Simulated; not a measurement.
# HoTlSe2: what a guessed cell relaxes into, part 4 of 4

Aim: relax a trial structure of HoTlSe2 and see where it ends.

DFT PBE, scalar-relativistic, plane waves, PAW; 4f electrons in the core of a trivalent norm-conserving potential.

## (5) Final relaxation

The end of the coarse run is made exact in the group found at a tolerance of 0.06 Å and reduced to its primitive cell.

input.yaml

```yaml
crystal:
  lattice:
    - [3.6044973752, 0.0, 0.0]
    - [0.0, 3.6044973752, 0.0]
    - [0.0, 0.0, 9.2667189936]
  atoms:
    - { symbol: Ho, position: [0.0, 0.0, 0.0] }
    - { symbol: Tl, position: [0.5, 0.5, 0.5] }
    - { symbol: Se, position: [0.5, 0.5, 0.8325899679] }
    - { symbol: Se, position: [0.5, 0.5, 0.1674100321] }
basis:
  ecutwfc: 690
kpoints:
  mp_grid: { grid: [14, 14, 6] }
hamiltonian:
  xc: pbe
  pseudopotentials:
    kind: paw
    paw: { Ho: "pseudopotentials/pbe/nc/lanthanide_3plus/Ho.nc.paw" }
scf:
  occupations: { method: gaussian, width: 0.1 }
output:
  forces: true
  stress: true
  eigenvalues: true
  write_density: true
  write_potential: true
  elf: true
  volumetric_format: npy
relax:
  adjacent_minimum: "off"
  f_tol: 0.01
  max_steps: 80
  cell: { stress_tol: 0.05 }
```

The run is started by

```sh
$ dft run input.yaml --threads 1 --pin off --max-ram 2560MiB --backend cpu --events-out ev --progress --plain --runs-dir out
```

The log of the run:

```text
Warning: RAYON_NUM_THREADS=1 ignored (pool sized by the plan → 1); use --threads N
Ho: read from a norm-conserving record beside PAW files; such a site has no one-centre terms, and under a hybrid no exact exchange with its core (scaled_semilocal), whatever hamiltonian.pseudopotentials.frozen_core_exchange says
Engine: dft, aarch64-unknown-linux-gnu
Pseudopotentials: kind: paw
Pseudopotential: Ho, nc, valence charge 11, recommended cutoff 680.284656 eV (normal), <dir>
Pseudopotential: Tl, paw, valence charge 13, recommended cutoff 420 eV (normal), Tl.paw
Pseudopotential: Se, paw, valence charge 16, recommended cutoff 420 eV (normal), Se.paw
Functional definition: PBE
  parameter kappa = 0.804
  parameter beta = 0.06672455060314922
  exchange = pbe_x(kappa = kappa, mu = beta*pi^2/3)
  correlation = pbe_c(beta = beta)
Crystal: 4 atoms, lattice volume = 120.397 Å³
Basis set: ecut = 690 eV, 4975 PW (Γ), exchange–correlation on 64×64×160 points (8 copies of the dense FFT grid, shifted against one another)
Bands: 34, of which v1, the nominal top of the filled ones, is band 28 counted from 1 (27 counted from 0)
Symmetry: 16 space group operations
Space group: P4/mmm (ITA 123), of the structure as read, at distance tolerance 4.9e-5 Å
k-points: 144 of 1176
Non-local potential: Ho, projectors of the file, l = 0: 2, l = 1: 2, l = 2: 2, l = 3: 1
Non-local potential: Tl, projectors of the file, l = 0: 2, l = 1: 2, l = 2: 2, l = 3: 1
Non-local potential: Se, projectors of the file, l = 0: 2, l = 1: 2, l = 2: 3, l = 3: 1
PAW form: soft (Blöchl's): semilocal exchange-correlation on the pseudo side does not see the compensation charge
PAW one-centre angular grid: Tl, 590 points (default); XC on 64 Gauss nodes
PAW one-centre angular grid: Se, 590 points (default); XC on 64 Gauss nodes
Initial density: superposition of atomic densities (chi_scale 0.1, normalization cell, long waves kept (reshape's long-wave potential 0.36 eV rms))
Initial wavefunctions: pseudopotential atomic-orbital guess
Functional: x = pbe(κ = 0.804, μ = 0.2195149727645171), c = pbe(β = 0.06672455060314922)
SCF iter   1: F=—  HF=-23589.456989 eV  |F-HF|=—  |Δ(HF+E_count)|=         —  Δρ=4.75e-2  dr2=6.69e0  ethr=3.10e-3  ⟨swp⟩=6.1  Hψ=19508  notcnv=0
preconditioner: auto → LDOS  [metal: Δε(μ)=0.043 eV  Ē_g=10.380 eV  σ=0.100 eV  W_gap=0.24  n_scr=26 (ndim 8)  ℏωp=17.9 eV  f_vac=0.059  D(μ)=2.13/eV (n_scr^D=8)  β→1.0]
SCF iter   2: F=—  HF=-23588.272065 eV  |F-HF|=—  |Δ(HF+E_count)|=    1.18e0  Δρ=2.62e-2  dr2=1.71e0  ethr=3.10e-3  ⟨swp⟩=4.0  Hψ=11795  notcnv=0  defer=172
SCF iter   3: F=—  HF=-23587.823502 eV  |F-HF|=—  |Δ(HF+E_count)|=   4.49e-1  Δρ=5.15e-3  dr2=7.49e-2  ethr=3.06e-3  ⟨swp⟩=3.2  Hψ=9582  notcnv=0  defer=208
SCF iter   4: F=—  HF=-23587.800983 eV  |F-HF|=—  |Δ(HF+E_count)|=   2.25e-2  Δρ=1.20e-3  dr2=3.90e-3  ethr=1.34e-4  ⟨swp⟩=2.0  Hψ=9255  notcnv=0  defer=208
SCF iter   5: F=—  HF=-23587.800871 eV  |F-HF|=—  |Δ(HF+E_count)|=   1.11e-4  Δρ=3.79e-4  dr2=3.25e-4  ethr=6.97e-6  ⟨swp⟩=2.0  Hψ=6734  notcnv=0  defer=208
SCF iter   6: F=—  HF=-23587.801080 eV  |F-HF|=—  |Δ(HF+E_count)|=   2.08e-4  Δρ=1.29e-4  dr2=3.63e-5  ethr=5.80e-7  ⟨swp⟩=2.3  Hψ=7800  notcnv=0  defer=208
SCF iter   7: F=—  HF=-23587.801147 eV  |F-HF|=—  |Δ(HF+E_count)|=   6.69e-5  Δρ=5.32e-5  dr2=1.26e-5  ethr=6.49e-8  ⟨swp⟩=2.0  Hψ=8796  notcnv=0  defer=208
SCF iter   8: F=—  HF=-23587.801146 eV  |F-HF|=—  |Δ(HF+E_count)|=   9.18e-7  Δρ=9.27e-6  dr2=3.26e-7  ethr=2.24e-8  ⟨swp⟩=2.9  Hψ=8526  notcnv=0  defer=208
SCF iter   9: F=-23587.801146 eV  HF=-23587.801146 eV  |F-HF|=1.15e-8  |Δ(HF+E_count)|=   1.68e-7  Δρ=2.53e-6  dr2=1.21e-8  ethr=1.79e-10  ⟨swp⟩=17.3  Hψ=39960  notcnv=0
SCF 1 converged in 9 iterations: F = -23587.801146 eV  dr2 = 1.21e-8
relax step   1: F+E_penalty+E_count = -23587.80114593 eV  Δ(F+E_penalty+E_count) = +0.000e0 eV  max|allowed force component| = 1.310e-2 eV/Å  Δτ_max = 0.0000 Å  P = +0.147 GPa  Ω = 120.397 Å³  (9 SCF iters, dr2 threshold 1.00e-7 eV, accepted)
Crystal: 4 atoms, lattice volume = 120.892 Å³
Basis set: ecut = 690 eV, 5023 PW (Γ), exchange–correlation on 64×64×160 points (8 copies of the dense FFT grid, shifted against one another)
Initial density: handed on by an earlier stage of this run
Initial wavefunctions: those handed on with the density
iter 1 solved again at ethr=5.37e-7 eV; its pass at ethr=3.10e-3 eV (dr2=3.01e-4 eV) is discarded
SCF iter   1: F=—  HF=-23587.801547 eV  |F-HF|=—  |Δ(HF+E_count)|=         —  Δρ=3.24e-4  dr2=2.80e-4  ethr=5.37e-7  ⟨swp⟩=3.0  Hψ=25254  notcnv=0
preconditioner: auto → LDOS  [metal: Δε(μ)=0.005 eV  Ē_g=10.261 eV  σ=0.100 eV  W_gap=0.03  n_scr=26 (ndim 8)  ℏωp=17.9 eV  f_vac=0.094  D(μ)=2.24/eV (n_scr^D=8)  β→1.0]
SCF iter   2: F=—  HF=-23587.801535 eV  |F-HF|=—  |Δ(HF+E_count)|=   1.20e-5  Δρ=2.43e-4  dr2=2.85e-4  ethr=4.99e-7  ⟨swp⟩=2.2  Hψ=8837  notcnv=0
SCF iter   3: F=—  HF=-23587.801483 eV  |F-HF|=—  |Δ(HF+E_count)|=   5.24e-5  Δρ=3.25e-5  dr2=5.22e-6  ethr=4.99e-7  ⟨swp⟩=2.0  Hψ=6021  notcnv=0
SCF iter   4: F=—  HF=-23587.801537 eV  |F-HF|=—  |Δ(HF+E_count)|=   5.41e-5  Δρ=1.03e-5  dr2=3.81e-7  ethr=9.32e-9  ⟨swp⟩=2.0  Hψ=7203  notcnv=0
SCF iter   5: F=-23587.801537 eV  HF=-23587.801537 eV  |F-HF|=2.13e-8  |Δ(HF+E_count)|=   2.82e-8  Δρ=3.02e-6  dr2=2.78e-8  ethr=3.30e-10  ⟨swp⟩=11.3  Hψ=37721  notcnv=0
SCF 2 converged in 5 iterations: F = -23587.801537 eV  dr2 = 2.78e-8
relax step   2: F+E_penalty+E_count = -23587.80153657 eV  Δ(F+E_penalty+E_count) = -3.906e-4 eV  max|allowed force component| = 8.688e-3 eV/Å  Δτ_max = 0.0027 Å  P = -0.000 GPa  Ω = 120.892 Å³  energy of the carried Pulay correction = -8.320e-6 eV  (5 SCF iters, dr2 threshold 1.85e-7 eV, accepted)
Crystal: 4 atoms, lattice volume = 120.969 Å³
iter 1 solved again at ethr=5.29e-8 eV; its pass at ethr=3.10e-3 eV (dr2=2.96e-5 eV) is discarded
SCF iter   1: F=—  HF=-23587.801575 eV  |F-HF|=—  |Δ(HF+E_count)|=         —  Δρ=1.68e-4  dr2=2.15e-5  ethr=5.29e-8  ⟨swp⟩=3.0  Hψ=26388  notcnv=0
preconditioner: auto → LDOS  [metal: Δε(μ)=0.012 eV  Ē_g=10.259 eV  σ=0.100 eV  W_gap=0.07  n_scr=26 (ndim 8)  ℏωp=17.9 eV  f_vac=0.095  D(μ)=2.24/eV (n_scr^D=8)  β→1.0]
SCF iter   2: F=—  HF=-23587.801578 eV  |F-HF|=—  |Δ(HF+E_count)|=   3.03e-6  Δρ=6.95e-5  dr2=8.95e-6  ethr=3.83e-8  ⟨swp⟩=2.0  Hψ=8800  notcnv=0
SCF iter   3: F=—  HF=-23587.801628 eV  |F-HF|=—  |Δ(HF+E_count)|=   4.95e-5  Δρ=1.03e-5  dr2=2.39e-7  ethr=1.60e-8  ⟨swp⟩=2.0  Hψ=6898  notcnv=0
SCF iter   4: F=—  HF=-23587.801628 eV  |F-HF|=—  |Δ(HF+E_count)|=   3.49e-8  Δρ=4.61e-6  dr2=8.90e-8  ethr=4.28e-10  ⟨swp⟩=2.2  Hψ=8424  notcnv=0
SCF iter   5: F=-23587.801628 eV  HF=-23587.801628 eV  |F-HF|=1.15e-8  |Δ(HF+E_count)|=   3.32e-9  Δρ=2.03e-6  dr2=1.50e-8  ethr=3.43e-11  ⟨swp⟩=7.7  Hψ=31571  notcnv=0
SCF 3 converged in 5 iterations: F = -23587.801628 eV  dr2 = 1.50e-8
relax step   3: F+E_penalty+E_count = -23587.80162792 eV  Δ(F+E_penalty+E_count) = -9.135e-5 eV  max|allowed force component| = 2.534e-3 eV/Å  Δτ_max = 0.0017 Å  P = -0.003 GPa  Ω = 120.969 Å³  energy of the carried Pulay correction = -9.604e-6 eV  (5 SCF iters, dr2 threshold 1.92e-8 eV, accepted)
Initial wavefunctions: pseudopotential atomic-orbital guess (no wavefunctions were taken with the density)
iter 1 solved again at ethr=1.56e-8 eV; its pass at ethr=3.10e-3 eV (dr2=8.75e-6 eV) is discarded
SCF iter   1: F=—  HF=-23587.801564 eV  |F-HF|=—  |Δ(HF+E_count)|=         —  Δρ=1.87e-5  dr2=2.21e-8  ethr=1.56e-8  ⟨swp⟩=4.4  Hψ=36420  notcnv=0
SCF iter   2: F=—  HF=-23587.801638 eV  |F-HF|=—  |Δ(HF+E_count)|=   7.41e-5  Δρ=1.31e-6  dr2=5.79e-9  ethr=3.95e-11  ⟨swp⟩=3.1  Hψ=10293  notcnv=0
SCF iter   3: F=—  HF=-23587.801638 eV  |F-HF|=—  |Δ(HF+E_count)|=   2.72e-8  Δρ=8.40e-7  dr2=7.83e-10  ethr=1.03e-11  ⟨swp⟩=2.0  Hψ=8744  notcnv=0
SCF iter   4: F=-23587.801638 eV  HF=-23587.801638 eV  |F-HF|=1.09e-9  |Δ(HF+E_count)|=   2.48e-8  Δρ=1.84e-7  dr2=3.36e-11  ethr=1.00e-12  ⟨swp⟩=7.3  Hψ=30634  notcnv=0
SCF 4 converged in 4 iterations: F = -23587.801638 eV  dr2 = 3.36e-11
relax step   4: F+E_penalty+E_count = -23587.80163787 eV  Δ(F+E_penalty+E_count) = -9.949e-6 eV  max|allowed force component| = 2.418e-3 eV/Å  Δτ_max = 0.0000 Å  P = -0.002 GPa  Ω = 120.969 Å³  stress off target by 2.09e-2 GPa  SCF on the basis re-selected at this cell (its energy is not comparable with the rows above)  (4 SCF iters)
basis re-selected at this cell: Δ(F+E_penalty+E_count) = -9.949e-6 eV, ΔP = +0.000 GPa vs the last step (what re-selecting the basis moved, of the pressure what is left beyond the Pulay correction that the steps carried, after the strain that the cell walked since its last selection, with what the two solves' SCF thresholds leave and, on support functions, any second-order correction that the steps lacked; it is no measure of the basis error at this ecutwfc). This SCF's stress stands 2.09e-2 GPa from its target on what of the cell is left free (relax.cell.stress_tol is 5.00e-2 GPa) and its largest allowed force component is 2.42e-3 eV/Å (relax.f_tol is 1.00e-2 eV/Å): within both
SCF converged after 4 iterations
Free energy (F): -23587.801638 eV
Harris-Foulkes:  -23587.801638 eV  (|F-HF|=1.09e-9)
Internal energy: -23587.790448 eV  (E = F + TS)
E sigma→0 (E₀):  -23587.796043 eV
Entropy (-TS):   -0.011190 eV (-2.797 meV/atom)
Fermi energy:    7.855485 eV
--- Per-component energies (eV) ---
  E_band       = -944.284396
  E_kinetic    = 865.437234
  E_local      = -7727.070157  (includes V_loc(G=0)·N_el)
  E_nonlocal   = -860.158370
  E_hartree    = 3577.282350
  E_xc         = -741.730380
  E_vxc        = -543.510647  (∫ρ·V_xc dr)
  E_paw        = -13986.005264  (= ΣΔE_a)
  E_vpaw       = 166.453057  (= ΣTr[D̂ρ^β])
  E_aug_tail   = -0.000119  (compensation charges beyond the density's cutoff)
  E_ewald      = -4715.545742
  E_smearing   = -0.011190  (= −TS)
  E_closure    = 0.000000  (closes the sum)
  Σ components = -23587.801638   (vs F -23587.801638, Δ=0.00e0)
--- Forces (eV/Å), atoms counted from 1 ---
  atom   1  Ho    -0.00000000    -0.00000000     0.00000000
  atom   2  Tl    -0.00000000    -0.00000000     0.00000000
  atom   3  Se     0.00000000     0.00000000    -0.00241796
  atom   4  Se     0.00000000     0.00000000     0.00241796
  max |Σ_I F_I| component: 4.34e-19 eV/Å
--- Stress (GPa, compression-positive) ---
       -0.013831       0.000000       0.000000
        0.000000      -0.013831       0.000000
        0.000000       0.000000       0.020906
  P = ⅓ Tr σ = -0.0023 GPa (-0.023 kbar)
--- Band table (eV; the first three rows and the last of 144) ---
  k-point 0: bands = ["-41.4335", "-39.1215", "-39.1171", "-39.1061", "-39.1061", "-39.1049", "-39.1049", "-39.0620", "-39.0619", "-39.0592", "-39.0591", "-16.2891", "-16.1026", "-16.1026", "-5.4591", "-4.3234", "-3.8398", "-3.5730", "-3.4555", "-3.4195", "-3.4195", "0.5516", "4.1487", "5.8710", "6.8689", "6.8689", "7.1519", "7.1519", "7.7413", "10.3670", "11.6658", "12.0152", "12.5165", "13.5786"]
  k-point 1: bands = ["-41.4335", "-39.1215", "-39.1171", "-39.1061", "-39.1061", "-39.1049", "-39.1049", "-39.0620", "-39.0619", "-39.0592", "-39.0591", "-16.2891", "-16.1026", "-16.1026", "-5.4479", "-4.3613", "-3.8398", "-3.5485", "-3.4555", "-3.4195", "-3.4195", "0.6129", "3.8047", "6.3422", "6.8635", "6.8635", "7.1583", "7.1583", "7.7413", "10.3530", "11.0879", "12.0152", "12.8424", "13.4133"]
  k-point 2: bands = ["-41.4335", "-39.1215", "-39.1171", "-39.1061", "-39.1061", "-39.1049", "-39.1049", "-39.0620", "-39.0619", "-39.0592", "-39.0591", "-16.2891", "-16.1026", "-16.1026", "-5.4241", "-4.4329", "-3.8398", "-3.5052", "-3.4555", "-3.4195", "-3.4195", "0.7524", "3.3001", "6.8534", "6.8534", "7.1705", "7.1705", "7.2225", "7.7412", "10.0201", "10.4512", "12.0151", "13.1730", "13.2640"]
  k-point 143: bands = ["-41.4093", "-39.1209", "-39.1164", "-39.1064", "-39.1064", "-39.1051", "-39.1051", "-39.0625", "-39.0620", "-39.0573", "-39.0572", "-16.3538", "-16.3538", "-16.2005", "-4.4532", "-3.8394", "-3.7077", "-3.5309", "-3.5309", "-3.3309", "-3.0542", "3.8359", "4.1642", "4.1642", "4.2099", "4.6876", "4.6876", "8.6143", "8.6143", "8.8425", "9.6876", "12.0536", "12.1995", "13.3692"]
--- Relaxed structure (3 steps of the walk, 3 accepted, 1 SCFs on fresh bases) ---
  F+E_penalty+E_count = -23587.80163787 eV   max|allowed force component| = 2.418e-3 eV/Å   (the final SCF, on the basis selected at the relaxed cell)
  cell:  # Å, volume = 120.9689 Å³
    - [3.606096011698544, 0.0, 0.0]
    - [0.0, 3.606096011698544, 0.0]
    - [0.0, 0.0, 9.30248571954476]
  atoms:
    - { symbol: Ho, position: [2.7133083980394833e-36, 3.130740459276327e-37, -1.7549936065304806e-20] }
    - { symbol: Tl, position: [0.5, 0.5, 0.5] }
    - { symbol: Se, position: [0.5, 0.5, 0.8330631959341216] }
    - { symbol: Se, position: [0.5, 0.5, 0.16693680406587832] }
```

Run time: 4.5 min. Hardware: 1 thread of Arm Neoverse V1, shared host; peak memory 1 GiB.

Relaxation path:

```csv
step,energy from step 1 (eV/cell),largest force component (eV/Å),pressure (GPa),volume (Å³)
1,0.0000,0.0131,0.15,120.40
2,-0.0004,0.0087,0.00,120.89
3,-0.0005,0.0025,0.00,120.97
4,-0.0005,0.0024,0.00,120.97
```

Step 1 is the start. Step 4 repeats the geometry before it on a plane-wave basis chosen anew for that cell, so its energy need not be comparable with the rows above.

|  | before | after | change |
| --- | --- | --- | --- |
| a (Å) | 3.604 | 3.606 | 0.0 % |
| b (Å) | 3.604 | 3.606 | 0.0 % |
| c (Å) | 9.267 | 9.302 | +0.4 % |
| volume (Å³/atom) | 30.10 | 30.24 | +0.5 % |
| shortest distance (Å) | 2.984 | 2.986 | +0.1 % |
| space group (0.01 Å) | P4/mmm | P4/mmm | same |

Forces and stress were held to the start's 16 operations: a distortion of lower symmetry was not tested.

Density in a lattice plane of the grid's cell (edges 3.61 and 9.30 Å, at 0.500 of the third edge), which holds Tl and Se.

Values in e/Å³, 12 rows by 6 columns:
```
 0.10  0.21  0.59  1.03  0.59  0.21
 0.09  0.32  3.42 36.62  3.42  0.32
 0.05  0.14  0.57  1.27  0.57  0.14
 0.02  0.05  0.13  0.20  0.13  0.05
 0.05  0.13  0.75  1.67  0.75  0.13
 0.08  0.31  2.91  8.14  2.91  0.31
 0.05  0.13  0.75  1.67  0.75  0.13
 0.02  0.05  0.13  0.20  0.13  0.05
 0.05  0.14  0.57  1.27  0.57  0.14
 0.09  0.32  3.42 36.62  3.42  0.32
 0.10  0.21  0.59  1.03  0.59  0.21
 0.07  0.10  0.16  0.17  0.16  0.10
```
Columns run along the first of these edges and rows up along the second, over one cell in 6 and 12 even steps from the bottom left corner. Atoms in the plane (fractional): Tl at (0.50, 0.50), Se at (0.50, 0.83), Se at (0.50, 0.17).

ELF in the same plane.

Values, 12 rows by 6 columns:
```
0.17 0.60 0.74 0.69 0.74 0.60
0.13 0.70 0.70 0.14 0.70 0.70
0.06 0.52 0.79 0.80 0.79 0.52
0.02 0.10 0.23 0.28 0.23 0.10
0.09 0.28 0.40 0.38 0.40 0.28
0.14 0.34 0.24 0.03 0.24 0.34
0.09 0.28 0.40 0.38 0.40 0.28
0.02 0.10 0.23 0.28 0.23 0.10
0.06 0.52 0.79 0.80 0.79 0.52
0.13 0.70 0.70 0.14 0.70 0.70
0.17 0.60 0.74 0.69 0.74 0.60
0.06 0.15 0.20 0.19 0.20 0.15
```
Columns run along the first of these edges and rows up along the second, over one cell in 6 and 12 even steps from the bottom left corner. Atoms in the plane (fractional): Tl at (0.50, 0.50), Se at (0.50, 0.83), Se at (0.50, 0.17).

Both are smooth fields of the valence electrons: close to the nuclei they are not physical.

Maxima of ELF outside the ion cores: 0.82 in the shell around Se, 1.0 Å from Se.

## (6) Summary of results

This closing draws on all 4 parts. Changes of volume or cell count from the first structure of part 1.

| quantity | value |
| --- | --- |
| symmetry at the end (tolerance 0.05 Å) | space group P4/mmm (No. 123) |
| conventional cell | a = 3.606 Å, b = 3.606 Å, c = 9.302 Å, α = 90.00°, β = 90.00°, γ = 90.00° |
| volume | 30.24 Å³/atom |
| energy over the elements | -1.03 eV/atom |
| gap on the mesh | none (metal) |

**Reading.** The space group P4/mmm (No. 123) is kept, and the volume per atom shrinks by 7.3 % from the first guess. A negative formation energy is needed for stability but isn't enough; other structures and compounds were not set against it here. No finished test with a distortion of lower symmetry is shown, so the end may be a saddle point. Spin-orbit coupling is left out for Ho, Tl. The lanthanide's 4f electrons sit in the core of its potential, so it is trivalent by construction and shows no f bands or moments.

